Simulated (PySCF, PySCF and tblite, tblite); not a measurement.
# C7H10O: conformers and averaged spectra, part 3 of 4

PySCF and tblite. Atoms count from 0. The steps go on from the part before.

### Step 12. Averages: properties at KT2/pcSseg-1 in dichloromethane

Job settings and geometry (Å):

```
{"job": {"study": "conf", "smiles": "O=C[C@@]12CCC[C@@H]1C2", "search": {"seed": 9350, "n_embed": 90, "ff_keep": 18, "window": 4.0, "nmax": 7, "temps": [150, 200, 250, 298.15, 500], "t_ref": 298.15, "order": 0.002, "w0": 0}, "level": {"nmr": {"xc": "KT2", "basis": "pcSseg-1", "solvent": "dichloromethane"}, "sp": {"xc": "PBE0", "basis": "def2-SVP", "solvent": "dichloromethane"}}, "kind": "conf"}, "charge": 0, "multiplicity": 1}
O     -1.914893    -2.183420    -1.039187
C     -1.879693    -1.034827    -0.678644
C     -0.747819    -0.382170    -0.022494
C      0.505410    -1.189013     0.256900
C      1.631724    -0.154924     0.382219
C      1.193002     1.044655    -0.469189
C     -0.317881     1.019139    -0.440361
C     -0.993988     0.818452     0.866930
H     -2.747573    -0.359872    -0.838696
H      0.406889    -1.797860     1.155935
H      0.676078    -1.860795    -0.586084
H      1.748735     0.148354     1.422977
H      2.586944    -0.556725     0.048531
H      1.531213     0.926805    -1.500289
H      1.594239     1.983890    -0.085904
H     -0.843853     1.541256    -1.226994
H     -0.422283     0.885644     1.778229
H     -2.015009     1.157729     0.964465
```

The program printed:

```text
conformer  sym    E(xTB)   E(DFT)   G(298.15 K)  weight  dipole/D
    1     C1      0.000    0.000    0.000   0.8479    3.964
    2     C1      0.300    1.129    1.045   0.1452    3.811
    3     C1      1.401    3.070    2.974   0.0056    3.935
    4     C1      1.755    4.000    3.826   0.0013    3.738

mean shielding (ppm) by class
class atoms           150 K      200 K      250 K   298.15 K      500 K
  0 O  0           -230.694   -230.588   -230.457   -230.318   -229.647
  1 C  1             -9.038     -9.207     -9.393     -9.562    -10.055
  2 C  2            137.715    137.883    138.063    138.219    138.549
  3 C  3            157.377    157.262    157.131    157.004    156.519
  4 C  4            161.437    161.396    161.329    161.234    160.484
  5 C  5            153.952    153.934    153.907    153.871    153.627
  6 C  6            152.157    151.739    151.269    150.826    149.344
  7 C  7            167.598    167.402    167.159    166.893    165.511
  8 H  8             22.416     22.367     22.312     22.262     22.114
  9 H  9             29.905     29.887     29.866     29.849     29.812
 10 H  10            29.298     29.297     29.294     29.291     29.264
 11 H  11            30.077     30.073     30.068     30.062     30.031
 12 H  12            29.724     29.721     29.718     29.714     29.698
 13 H  13            29.594     29.592     29.589     29.585      29.56
 14 H  14            29.544     29.545     29.548     29.552     29.581
 15 H  15            29.486     29.483     29.479     29.475     29.456
 16 H  16            30.466     30.469     30.473     30.477     30.492
 17 H  17            30.226     30.218     30.207     30.196     30.139
```

The search (ETKDG and KDG, MMFF94s, GFN2-xTB) embedded 90 structures, kept 6 distinct ones after the force field and 4 after xTB; 4 were carried on (window 4.0 kcal/mol at the search's own energies). Energies: PBE0/def2-SVP in dichloromethane with D3(BJ).

Conformer by conformer (298 K):

| no. | group | mirror pair | ΔE xTB | ΔE DFT | ΔG | weight (%) | μ (D) | O0–C1–C2–C3 (°) | A, B, C (GHz) |
| --- | --- | --- | --- | --- | --- | --- | --- | --- | --- |
| 1 | C1 | no | 0.00 | 0.00 | 0.00 | 84.8 | 3.96 | 0 | 3.84, 1.72, 1.44 |
| 2 | C1 | no | 0.30 | 1.13 | 1.04 | 14.5 | 3.81 | 178 | 4.33, 1.64, 1.43 |
| 3 | C1 | no | 1.40 | 3.07 | 2.97 | 0.6 | 3.94 | 2 | 3.59, 1.81, 1.45 |
| 4 | C1 | no | 1.75 | 4.00 | 3.83 | 0.1 | 3.74 | -180 | 4.02, 1.69, 1.46 |

Energies in kcal/mol. ΔG holds xTB vibrations and rotation, symmetry numbers and mirror pairs.

Weights (%) by temperature:

| no. | 150 K | 200 K | 250 K | 298 K | 500 K |
| --- | --- | --- | --- | --- | --- |
| 1 | 97.2 | 93.4 | 89.0 | 84.8 | 69.7 |
| 2 | 2.8 | 6.6 | 10.7 | 14.5 | 25.0 |
| 3 | 0.0 | 0.0 | 0.2 | 0.6 | 3.7 |
| 4 | 0.0 | 0.0 | 0.0 | 0.1 | 1.6 |

Other ways of weighting, at the same temperature:

| scheme | 1 | 2 | 3 | 4 | mean μ (D) |
| --- | --- | --- | --- | --- | --- |
| DFT free energy | 85 | 15 | 1 | 0 | 3.94 |
| DFT energy, symmetry counted | 87 | 13 | 0 | 0 | 3.94 |
| DFT energy alone | 87 | 13 | 0 | 0 | 3.94 |
| xTB energy, symmetry counted | 57 | 34 | 5 | 3 | 3.90 |
| xTB free energy | 53 | 37 | 6 | 4 | 3.90 |
| lowest conformer only | 100 | 0 | 0 | 0 | 3.96 |
| equal weights | 25 | 25 | 25 | 25 | 3.86 |
| conformers found from three starts alone | 99 | 0 | 1 | 0 | 3.96 |

Shifts against references run at the same level (¹³C TMS 186.3, ¹H TMS 31.60 ppm of shielding), by class of atoms, at 298 K:

| atoms | environment | no. 1 | no. 2 | no. 3 | average |
| --- | --- | --- | --- | --- | --- |
| C1 | aldehyde carbonyl carbon | 195.2 | 199.7 | 194.0 | 195.9 |
| C2 | three-membered-ring carbon | 48.7 | 44.2 | 53.0 | 48.1 |
| C6 | three-membered-ring carbon | 33.9 | 44.9 | 36.9 | 35.5 |
| C5 | sp3 CH2 in a ring | 32.4 | 32.8 | 36.4 | 32.5 |
| C3 | sp3 CH2 in a ring | 28.9 | 31.9 | 30.9 | 29.3 |
| C4 | sp3 CH2 in a ring | 24.9 | 25.8 | 38.3 | 25.1 |
| C7 | three-membered-ring carbon | 18.6 | 23.6 | 35.1 | 19.4 |
| H8 | hydrogen on an aldehyde carbonyl carbon | 9.15 | 10.46 | 8.89 | 9.34 |
| H10 | hydrogen on an sp3 CH2 in a ring | 2.30 | 2.33 | 2.92 | 2.31 |
| H15 | hydrogen on a three-membered-ring carbon | 2.11 | 2.19 | 2.31 | 2.12 |
| H14 | hydrogen on an sp3 CH2 in a ring | 2.06 | 2.02 | 1.55 | 2.05 |
| H13 | hydrogen on an sp3 CH2 in a ring | 2.01 | 2.05 | 2.42 | 2.02 |
| H12 | hydrogen on an sp3 CH2 in a ring | 1.87 | 1.95 | 2.01 | 1.89 |
| H9 | hydrogen on an sp3 CH2 in a ring | 1.68 | 2.19 | 1.15 | 1.75 |
| H11 | hydrogen on an sp3 CH2 in a ring | 1.52 | 1.62 | 1.92 | 1.54 |
| H17 | hydrogen on a three-membered-ring carbon | 1.37 | 1.59 | 2.02 | 1.40 |
| H16 | hydrogen on a three-membered-ring carbon | 1.14 | 1.06 | 0.98 | 1.12 |
| O0 | aldehyde oxygen | -230.8 (σ) | -228.1 (σ) | -222.2 (σ) | -230.3 (σ) |

Effective distances for nuclear Overhauser effects, ⟨r⁻⁶⟩^(−1/6) over all pairs of two classes (Å): H9···H10 1.76; H11···H12 1.76; H13···H14 1.77; H16···H17 1.81; H11···H16 2.32; H9···H11 2.38; H11···H14 2.38; H12···H13 2.39.

### Step 13. Shieldings, conformer 1: PW91/pcSseg-1 in tetrahydrofuran

Job settings and geometry (Å):

```
{"job": {"xc": "PW91", "basis": "pcSseg-1", "solvent": "tetrahydrofuran", "grid": 3, "scf": {"aux": "def2-universal-jkfit"}, "kind": "nmr", "pop": false}, "charge": 0, "multiplicity": 1}
O     -1.861982    -2.184975    -1.060119
C     -1.880492    -1.037497    -0.696613
C     -0.754916    -0.373957    -0.017443
C      0.492569    -1.190238     0.284022
C      1.644794    -0.174527     0.350877
C      1.192751     1.057555    -0.454010
C     -0.322875     1.019103    -0.442107
C     -1.006303     0.828663     0.864437
H     -2.761977    -0.379789    -0.860197
H      0.397666    -1.746948     1.219248
H      0.643480    -1.910489    -0.525329
H      1.832820     0.108809     1.390164
H      2.568764    -0.593111    -0.053293
H      1.546325     0.996283    -1.487316
H      1.578500     1.982111    -0.016751
H     -0.850895     1.530819    -1.239767
H     -0.436136     0.902036     1.782013
H     -2.030853     1.172467     0.950527
```

The program printed:

```text
final grid: 210992 points
cycle   1  E = -347.6121578945  dE =  1.028e+00  |g| = 9.157e-01  |ddm| = 3.912e+00
cycle   2  E = -346.8475134584  dE =  7.646e-01  |g| = 2.088e+00  |ddm| = 3.774e+00
cycle   3  E = -347.7554071697  dE = -9.079e-01  |g| = 3.725e-01  |ddm| = 3.214e+00
cycle   4  E = -347.7849148346  dE = -2.951e-02  |g| = 1.250e-01  |ddm| = 4.951e-01
cycle   5  E = -347.7882187237  dE = -3.304e-03  |g| = 4.244e-02  |ddm| = 1.892e-01
cycle   6  E = -347.7886186846  dE = -4.000e-04  |g| = 1.200e-02  |ddm| = 6.309e-02
cycle   7  E = -347.7886524591  dE = -3.377e-05  |g| = 2.820e-03  |ddm| = 1.340e-02
cycle   8  E = -347.7886541228  dE = -1.664e-06  |g| = 9.499e-04  |ddm| = 3.342e-03
cycle   9  E = -347.7886543310  dE = -2.082e-07  |g| = 1.506e-04  |ddm| = 9.356e-04
cycle  10  E = -347.7886543350  dE = -3.926e-09  |g| = 7.811e-05  |ddm| = 2.388e-04
cycle  11  E = -347.7886543363  dE = -1.365e-09  |g| = 2.307e-05  |ddm| = 1.020e-04
cycle  12  E = -347.7886543365  dE = -1.232e-10  |g| = 2.748e-06  |ddm| = 2.796e-05
converged SCF energy = -347.7886543365

GIAO shielding tensors (ppm)
atom      isotropic    diamagn.    paramagn.     s11        s22        s33       span
  0 O     -279.206     400.565    -679.771   -803.475   -382.793    348.651   1152.127
  1 C      -26.046     243.249    -269.295   -126.017    -26.582     74.462    200.478
  2 C      127.764     260.328    -132.564     57.681    123.599    202.012    144.331
  3 C      150.736     245.030     -94.293    124.883    161.269    166.057     41.174
  4 C      155.540     248.616     -93.075    122.882    167.028    176.712     53.830
  5 C      147.765     245.964     -98.199    119.272    156.747    167.276     48.004
  6 C      144.999     251.593    -106.594    103.794    150.134    181.070     77.276
  7 C      160.253     252.614     -92.360    142.926    163.595    174.239     31.314
  8 H       22.105      28.018      -5.913     18.261     19.532     28.522     10.262
  9 H       29.909      30.208      -0.299     25.843     27.133     36.750     10.907
 10 H       29.048      31.684      -2.636     23.634     27.910     35.599     11.965
 11 H       29.916      30.696      -0.779     25.884     27.134     36.731     10.847
 12 H       29.638      29.285       0.352     24.590     27.377     36.945     12.355
 13 H       29.459      30.212      -0.753     24.522     27.341     36.512     11.990
 14 H       29.536      29.041       0.495     24.873     27.045     36.690     11.816
 15 H       29.431      32.544      -3.112     23.236     27.001     38.057     14.821
 16 H       30.425      31.916      -1.491     24.196     30.256     36.822     12.626
 17 H       30.062      31.636      -1.574     24.621     26.242     39.323     14.702
```

Run time: 57 s. Hardware: 1 thread of AMD EPYC, shared host; peak memory 0.77 GiB.

This run: HOMO -5.81 eV, LUMO -1.69 eV; dipole 3.92 D.

### Step 14. Single-point energy, conformer 1: BLYP/def2-SVP in tetrahydrofuran

Changed since step 13:

```diff
@@ -1,2 +1,2 @@
-{"job": {"xc": "PW91", "basis": "pcSseg-1", "solvent": "tetrahydrofuran", "grid": 3, "scf": {"aux": "def2-universal-jkfit"}, "kind": "nmr", "pop": false}, "charge": 0, "multiplicity": 1}
+{"job": {"xc": "BLYP", "basis": "def2-SVP", "solvent": "tetrahydrofuran", "kind": "sp"}, "charge": 0, "multiplicity": 1}
 O     -1.861982    -2.184975    -1.060119
```

The program printed:

```text
coarse grid: 14888 points
cycle   1  E = -347.2553919273  dE =  9.808e-01  |g| = 9.182e-01  |ddm| = 4.745e+00
cycle   2  E = -346.4218371784  dE =  8.336e-01  |g| = 2.142e+00  |ddm| = 4.874e+00
cycle   3  E = -347.4094054451  dE = -9.876e-01  |g| = 3.624e-01  |ddm| = 4.105e+00
cycle   4  E = -347.4386283635  dE = -2.922e-02  |g| = 1.303e-01  |ddm| = 6.259e-01
cycle   5  E = -347.4423882784  dE = -3.760e-03  |g| = 4.124e-02  |ddm| = 2.177e-01
cycle   6  E = -347.4427893699  dE = -4.011e-04  |g| = 1.111e-02  |ddm| = 6.701e-02
cycle   7  E = -347.4428195689  dE = -3.020e-05  |g| = 2.686e-03  |ddm| = 1.563e-02
cycle   8  E = -347.4428211755  dE = -1.607e-06  |g| = 8.457e-04  |ddm| = 3.799e-03
final grid: 143384 points
cycle   9  E = -347.5354974802  dE = -6.871e-05  |g| = 1.102e-02  |ddm| = 7.466e-02
cycle  10  E = -347.5353867147  dE =  1.108e-04  |g| = 2.460e-02  |ddm| = 4.188e-02
cycle  11  E = -347.5355232350  dE = -1.365e-04  |g| = 4.852e-03  |ddm| = 3.403e-02
cycle  12  E = -347.5355281019  dE = -4.867e-06  |g| = 6.069e-04  |ddm| = 6.108e-03
cycle  13  E = -347.5355281864  dE = -8.452e-08  |g| = 2.082e-04  |ddm| = 1.115e-03
cycle  14  E = -347.5355281965  dE = -1.011e-08  |g| = 4.538e-05  |ddm| = 2.324e-04
cycle  15  E = -347.5355281970  dE = -4.380e-10  |g| = 1.904e-05  |ddm| = 7.273e-05
converged SCF energy = -347.5355281970
```

It took 17 s on 1 thread of AMD EPYC, shared host; peak memory 0.61 GiB.

This run: HOMO -5.43 eV, LUMO -1.28 eV; dipole 3.60 D.

### Step 15. Shieldings, conformer 2: PW91/pcSseg-1 in tetrahydrofuran

Job settings and geometry (Å):

```
{"job": {"xc": "PW91", "basis": "pcSseg-1", "solvent": "tetrahydrofuran", "grid": 3, "scf": {"aux": "def2-universal-jkfit"}, "kind": "nmr", "pop": false}, "charge": 0, "multiplicity": 1}
O      2.883336     0.791146     0.805491
C      1.964612     0.073538     1.112889
C      0.784529    -0.148089     0.262018
C     -0.330895    -1.085178     0.695830
C     -1.586529    -0.599739    -0.051271
C     -1.348469     0.881909    -0.394763
C      0.156576     1.049818    -0.437591
C      0.944028     0.074193    -1.228675
H      1.942672    -0.472425     2.080417
H     -0.106511    -2.127643     0.455544
H     -0.471615    -1.008767     1.778707
H     -1.719153    -1.178280    -0.969376
H     -2.484462    -0.727840     0.556723
H     -1.765147     1.530609     0.381262
H     -1.814769     1.147676    -1.346901
H      0.571424     2.036174    -0.261261
H      0.439862    -0.611982    -1.897437
H      1.931751     0.381198    -1.553262
```

The program printed:

```text
final grid: 210992 points
cycle   1  E = -347.6097047400  dE =  1.030e+00  |g| = 9.183e-01  |ddm| = 3.911e+00
cycle   2  E = -346.8351115426  dE =  7.746e-01  |g| = 2.097e+00  |ddm| = 3.544e+00
cycle   3  E = -347.7534381025  dE = -9.183e-01  |g| = 3.743e-01  |ddm| = 2.998e+00
cycle   4  E = -347.7831805941  dE = -2.974e-02  |g| = 1.257e-01  |ddm| = 4.765e-01
cycle   5  E = -347.7865071663  dE = -3.327e-03  |g| = 4.293e-02  |ddm| = 1.844e-01
cycle   6  E = -347.7869144874  dE = -4.073e-04  |g| = 1.298e-02  |ddm| = 6.159e-02
cycle   7  E = -347.7869545855  dE = -4.010e-05  |g| = 2.932e-03  |ddm| = 1.380e-02
cycle   8  E = -347.7869564221  dE = -1.837e-06  |g| = 9.495e-04  |ddm| = 3.490e-03
cycle   9  E = -347.7869566289  dE = -2.068e-07  |g| = 1.427e-04  |ddm| = 9.045e-04
cycle  10  E = -347.7869566324  dE = -3.513e-09  |g| = 7.587e-05  |ddm| = 2.322e-04
cycle  11  E = -347.7869566337  dE = -1.294e-09  |g| = 1.943e-05  |ddm| = 9.557e-05
cycle  12  E = -347.7869566338  dE = -9.231e-11  |g| = 2.727e-06  |ddm| = 2.439e-05
converged SCF energy = -347.7869566338

GIAO shielding tensors (ppm)
atom      isotropic    diamagn.    paramagn.     s11        s22        s33       span
  0 O     -272.430     400.487    -672.917   -826.552   -359.036    368.299   1194.850
  1 C      -30.406     244.073    -274.479   -121.755    -50.726     81.263    203.018
  2 C      131.770     261.104    -129.334     83.270    124.346    187.694    104.423
  3 C      148.589     244.734     -96.145    121.647    157.146    166.974     45.327
  4 C      154.333     248.671     -94.338    120.739    166.565    175.693     54.954
  5 C      147.578     246.146     -98.568    120.023    156.018    166.694     46.671
  6 C      132.904     251.589    -118.685     81.131    149.704    167.877     86.746
  7 C      154.108     252.513     -98.404    137.559    156.759    168.006     30.447
  8 H       20.856      27.990      -7.134     16.993     19.092     26.484      9.491
  9 H       29.378      29.771      -0.393     25.475     26.655     36.004     10.529
 10 H       29.093      30.824      -1.731     24.604     26.646     36.030     11.426
 11 H       29.799      30.715      -0.916     25.924     27.020     36.453     10.529
 12 H       29.555      29.150       0.404     24.646     27.235     36.783     12.137
 13 H       29.420      30.178      -0.758     24.529     27.340     36.393     11.864
 14 H       29.593      29.096       0.497     25.016     27.079     36.684     11.668
 15 H       29.402      32.898      -3.496     23.601     27.769     36.836     13.235
 16 H       30.490      32.136      -1.646     24.241     30.310     36.918     12.677
 17 H       29.857      32.260      -2.404     24.819     26.624     38.127     13.308
```

Run time: 56 s. Hardware: 1 thread of AMD EPYC, shared host; peak memory 0.85 GiB.

In short: HOMO -5.84 eV, LUMO -1.83 eV; dipole 3.80 D.

### Step 16. Single-point energy, conformer 2: BLYP/def2-SVP in tetrahydrofuran

Changed since step 15:

```diff
@@ -1,2 +1,2 @@
-{"job": {"xc": "PW91", "basis": "pcSseg-1", "solvent": "tetrahydrofuran", "grid": 3, "scf": {"aux": "def2-universal-jkfit"}, "kind": "nmr", "pop": false}, "charge": 0, "multiplicity": 1}
+{"job": {"xc": "BLYP", "basis": "def2-SVP", "solvent": "tetrahydrofuran", "kind": "sp"}, "charge": 0, "multiplicity": 1}
 O      2.883336     0.791146     0.805491
```

The program printed:

```text
coarse grid: 14888 points
cycle   1  E = -347.2543628347  dE =  9.838e-01  |g| = 9.205e-01  |ddm| = 4.738e+00
cycle   2  E = -346.4119185580  dE =  8.424e-01  |g| = 2.149e+00  |ddm| = 4.467e+00
cycle   3  E = -347.4090798878  dE = -9.972e-01  |g| = 3.623e-01  |ddm| = 3.697e+00
cycle   4  E = -347.4382373956  dE = -2.916e-02  |g| = 1.305e-01  |ddm| = 6.036e-01
cycle   5  E = -347.4419935429  dE = -3.756e-03  |g| = 4.156e-02  |ddm| = 2.173e-01
cycle   6  E = -347.4423993812  dE = -4.058e-04  |g| = 1.209e-02  |ddm| = 6.978e-02
cycle   7  E = -347.4424356966  dE = -3.632e-05  |g| = 2.785e-03  |ddm| = 1.628e-02
cycle   8  E = -347.4424374531  dE = -1.756e-06  |g| = 8.391e-04  |ddm| = 3.914e-03
final grid: 143384 points
cycle   9  E = -347.5339755463  dE = -7.070e-05  |g| = 1.061e-02  |ddm| = 7.057e-02
cycle  10  E = -347.5338760014  dE =  9.954e-05  |g| = 2.326e-02  |ddm| = 3.908e-02
cycle  11  E = -347.5339995100  dE = -1.235e-04  |g| = 4.770e-03  |ddm| = 3.090e-02
cycle  12  E = -347.5340041536  dE = -4.644e-06  |g| = 5.757e-04  |ddm| = 5.634e-03
cycle  13  E = -347.5340042282  dE = -7.465e-08  |g| = 2.220e-04  |ddm| = 1.073e-03
cycle  14  E = -347.5340042399  dE = -1.168e-08  |g| = 4.481e-05  |ddm| = 2.565e-04
cycle  15  E = -347.5340042403  dE = -4.242e-10  |g| = 1.877e-05  |ddm| = 7.228e-05
converged SCF energy = -347.5340042403
```

Run time: 19 s. Hardware: 1 thread of AMD EPYC, shared host; peak memory 0.61 GiB.

In short: HOMO -5.46 eV, LUMO -1.43 eV; dipole 3.49 D.

### Step 17. Shieldings, conformer 3: PW91/pcSseg-1 in tetrahydrofuran

Job settings and geometry (Å):

```
{"job": {"xc": "PW91", "basis": "pcSseg-1", "solvent": "tetrahydrofuran", "grid": 3, "scf": {"aux": "def2-universal-jkfit"}, "kind": "nmr", "pop": false}, "charge": 0, "multiplicity": 1}
O      2.179928    -1.912745     0.848814
C      1.957516    -0.733383     0.754847
C      0.820976    -0.165017     0.010420
C     -0.140192    -1.110859    -0.695955
C     -1.553949    -0.684386    -0.260773
C     -1.450156     0.744718     0.311181
C      0.021961     0.982070     0.603558
C      0.921406     1.235901    -0.551544
H      2.603578     0.029608     1.241460
H     -0.027427    -1.041986    -1.781435
H      0.073982    -2.140103    -0.397585
H     -2.254882    -0.723775    -1.097178
H     -1.920248    -1.362427     0.515113
H     -2.040567     0.843111     1.224733
H     -1.821694     1.478247    -0.410706
H      0.293077     1.381368     1.575033
H      0.486928     1.404194    -1.529516
H      1.841002     1.781783    -0.372125
```

The program printed:

```text
final grid: 210992 points
cycle   1  E = -347.6085826852  dE =  1.021e+00  |g| = 9.138e-01  |ddm| = 3.904e+00
cycle   2  E = -346.8442857658  dE =  7.643e-01  |g| = 2.086e+00  |ddm| = 3.645e+00
cycle   3  E = -347.7500139199  dE = -9.057e-01  |g| = 3.791e-01  |ddm| = 3.108e+00
cycle   4  E = -347.7808659488  dE = -3.085e-02  |g| = 1.226e-01  |ddm| = 4.848e-01
cycle   5  E = -347.7840435971  dE = -3.178e-03  |g| = 4.266e-02  |ddm| = 1.761e-01
cycle   6  E = -347.7844489396  dE = -4.053e-04  |g| = 1.207e-02  |ddm| = 5.992e-02
cycle   7  E = -347.7844830227  dE = -3.408e-05  |g| = 2.844e-03  |ddm| = 1.310e-02
cycle   8  E = -347.7844847276  dE = -1.705e-06  |g| = 9.417e-04  |ddm| = 3.330e-03
cycle   9  E = -347.7844849320  dE = -2.044e-07  |g| = 1.496e-04  |ddm| = 9.218e-04
cycle  10  E = -347.7844849358  dE = -3.856e-09  |g| = 7.863e-05  |ddm| = 2.405e-04
cycle  11  E = -347.7844849372  dE = -1.399e-09  |g| = 2.222e-05  |ddm| = 1.009e-04
cycle  12  E = -347.7844849374  dE = -1.168e-10  |g| = 2.710e-06  |ddm| = 2.709e-05
converged SCF energy = -347.7844849374

GIAO shielding tensors (ppm)
atom      isotropic    diamagn.    paramagn.     s11        s22        s33       span
  0 O     -272.550     401.042    -673.593   -780.741   -380.387    343.476   1124.217
  1 C      -24.849     243.938    -268.787   -125.592    -23.703     74.746    200.338
  2 C      124.332     259.503    -135.171     50.592    122.944    199.462    148.870
  3 C      149.587     245.483     -95.896    121.391    155.182    172.188     50.797
  4 C      147.045     247.465    -100.421    101.062    167.220    172.852     71.789
  5 C      145.259     246.315    -101.056    114.671    148.596    172.510     57.838
  6 C      142.708     251.195    -108.486     93.170    152.724    182.231     89.061
  7 C      147.613     252.319    -104.706    125.972    149.166    167.701     41.729
  8 H       22.305      28.128      -5.823     18.541     19.842     28.531      9.990
  9 H       30.119      30.341      -0.222     25.425     28.097     36.837     11.412
 10 H       28.592      31.680      -3.088     23.860     27.083     34.832     10.972
 11 H       29.639      29.360       0.280     24.500     27.529     36.889     12.389
 12 H       29.316      30.351      -1.035     23.492     28.713     35.743     12.251
 13 H       29.168      29.743      -0.575     24.352     27.413     35.738     11.386
 14 H       29.690      29.525       0.165     24.544     28.207     36.319     11.775
 15 H       29.259      32.490      -3.231     23.106     27.024     37.648     14.542
 16 H       30.628      31.756      -1.128     25.089     29.937     36.857     11.767
 17 H       29.617      31.535      -1.918     24.320     25.946     38.585     14.265
```

It took 63 s on 1 thread of AMD EPYC, shared host; peak memory 0.86 GiB.

This run: HOMO -5.83 eV, LUMO -1.69 eV; dipole 3.88 D.

[end of part 3 of 4]
